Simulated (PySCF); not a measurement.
# SbH3 (SMILES [H][Sb]([H])[H]): levels of theory compared

We compute a comparison of 3 runs (M06-2X/STO-6G, wB97X-V/STO-6G, CCSDTQ/STO-6G) of SbH3. Input form: a Python script.

Program for the calculation: PySCF 2.14.0.

3 further runs of the same task are left out: 3 set aside as unsound or not needed.

### 1 The system as given

SbH3: 4 atoms, total charge 0, spin state singlet. SMILES: `[H][Sb]([H])[H]`. The Sb1–H3 distance was set to 2.528 Å, away from the relaxed value. At this shape a bond of the SMILES string is far longer than usual.

Bond lengths: Sb1–H2 1.686 Å, Sb1–H4 1.686 Å. Angles: H2–Sb1–H4 88.6°.

### 2 A single-point energy at M06-2X/STO-6G (run 1)

calc.py reads:

```python
from pyscf import gto, dft

mol = gto.Mole()
mol.atom = [
    ('Sb', (0.320235, -0.585121, 1.248668)),
    ('H', (1.688435, -0.623041, 0.264958)),
    ('H', (-0.656650, 1.191140, -0.261420)),
    ('H', (-0.375145, -1.759221, 0.257868)),
]
mol.verbose = 4
mol.spin = 0
mol.max_memory = 1860
mol.basis = 'sto-6g'
mol.build()

ks = dft.RKS(mol, xc='m06-2x')
ks.conv_tol = 1e-10
ks.grids.level = 5
ks.kernel()
if not ks.converged:
    ks = ks.newton().run(ks.mo_coeff, ks.mo_occ)

e_final = ks.e_tot
print('E = %.10f Eh' % e_final)
```

Run with:

```console
$ OMP_NUM_THREADS=1 python calc.py
```

The log of the run:

```text
PySCF version 2.14.0

[... 71 lines left out ...]
converged SCF energy = -6287.77409246564
E = -6287.7740924656 Eh
```

Wall time 8.7 s (1 thread of Arm Neoverse N1, shared host); peak memory 0.24 GiB.

### 3 A single-point energy at wB97X-V/STO-6G (run 2)

input.py reads:

```python
from pyscf import gto, dft

system = gto.M(
    atom=[
    ('Sb', (0.320235, -0.585121, 1.248668)),
    ('H', (1.688435, -0.623041, 0.264958)),
    ('H', (-0.656650, 1.191140, -0.261420)),
    ('H', (-0.375145, -1.759221, 0.257868)),
],
    max_memory=1860,
    basis='sto-6g',
    charge=0,
    spin=0,
    verbose=4,
)

mf = dft.RKS(system)
mf.xc = 'wb97x-v'
mf.nlcgrids.level = 1
mf.conv_tol = 1e-10
mf.grids.level = 5
mf.kernel()
if not mf.converged:
    mf = mf.newton().run(mf.mo_coeff, mf.mo_occ)

energy = mf.e_tot
print('E(%s) = %.9f' % ('WB97X-V', energy))
```

Run with:

```console
$ OMP_NUM_THREADS=1 python input.py
```

The log of the run:

```text
PySCF version 2.14.0

[... 81 lines left out ...]
converged SCF energy = -6287.25259156818
E(WB97X-V) = -6287.252591568
```

Run time: 39 s. Hardware: 1 thread of Arm Neoverse N1, shared host; peak memory 0.24 GiB.

### 4 The energy at CCSDTQ/STO-6G (run 3)

job.py reads:

```python
from pyscf import gto, scf, cc

molecule = gto.M(
    atom='Sb 0.320235 -0.585121 1.248668; H 1.688435 -0.623041 0.264958; H -0.656650 1.191140 -0.261420; H -0.375145 -1.759221 0.257868',
    verbose=4,
    max_memory=1860,
    basis='sto-6g',
)

mf = scf.RHF(molecule)
mf.conv_tol = 1e-10
mf.kernel()
if not mf.converged:
    mf = mf.newton().run(mf.mo_coeff, mf.mo_occ)

mycc = cc.CCSDTQ(mf, frozen=18)
mycc.kernel()
energy = mycc.e_tot
print('E = %.10f Eh' % energy)
```

Run with:

```console
$ OMP_NUM_THREADS=1 python job.py
```

The log of the run:

```text
PySCF version 2.14.0

[... 56 lines left out ...]
converged SCF energy = -6285.26100309499
[... 24 lines left out ...]
Init t2, MP2 energy = -6285.323091496140  E_corr(MP2) -0.062088401154
[... 14 lines left out ...]
RCCSDTQ converged
[... 3 lines left out ...]
E = -6285.3693370559 Eh
```

Run time: 13 s. Hardware: 1 thread of Arm Neoverse N1, shared host; peak memory 0.12 GiB.

### 5 All runs side by side

```
run           level  nlc grid  integration grid   energy (Eh)  dipole moment (D) of the reference  HOMO energy (eV)  LUMO energy (eV)  wall time
  1   M06-2X/STO-6G         –                 5  -6287.774092                                0.95             -5.45              1.29      8.7 s
  2  wB97X-V/STO-6G         1                 5  -6287.252592                                0.93             -6.74              2.59       39 s
  3   CCSDTQ/STO-6G         –                 –  -6285.369337                                0.78             -6.57              4.13       13 s
```

### 6 Outcome

| quantity | value |
| --- | --- |
| run 3: total energy | -6285.36934 Eh |
| run 3: dipole moment (Hartree–Fock density) | 0.78 D |
| run 3: HOMO energy (Hartree–Fock orbitals) | -6.57 eV |
| run 3: LUMO energy (Hartree–Fock orbitals) | 4.13 eV |
| run 3: HOMO–LUMO gap (Hartree–Fock orbitals) | 10.70 eV |
| run 3: correlation energy (18 core orbitals frozen) | -108.3 mEh |
| run 3: T1 diagnostic | 0.012 |

Totals of different functionals can't be ranked against each other. In runs 1, 2, 3 the basis is minimal, so the values are rough. In runs 1, 2, 3 relativity is left out where basis or elements ask for it. All runs together took 61 s, the longest 39 s.
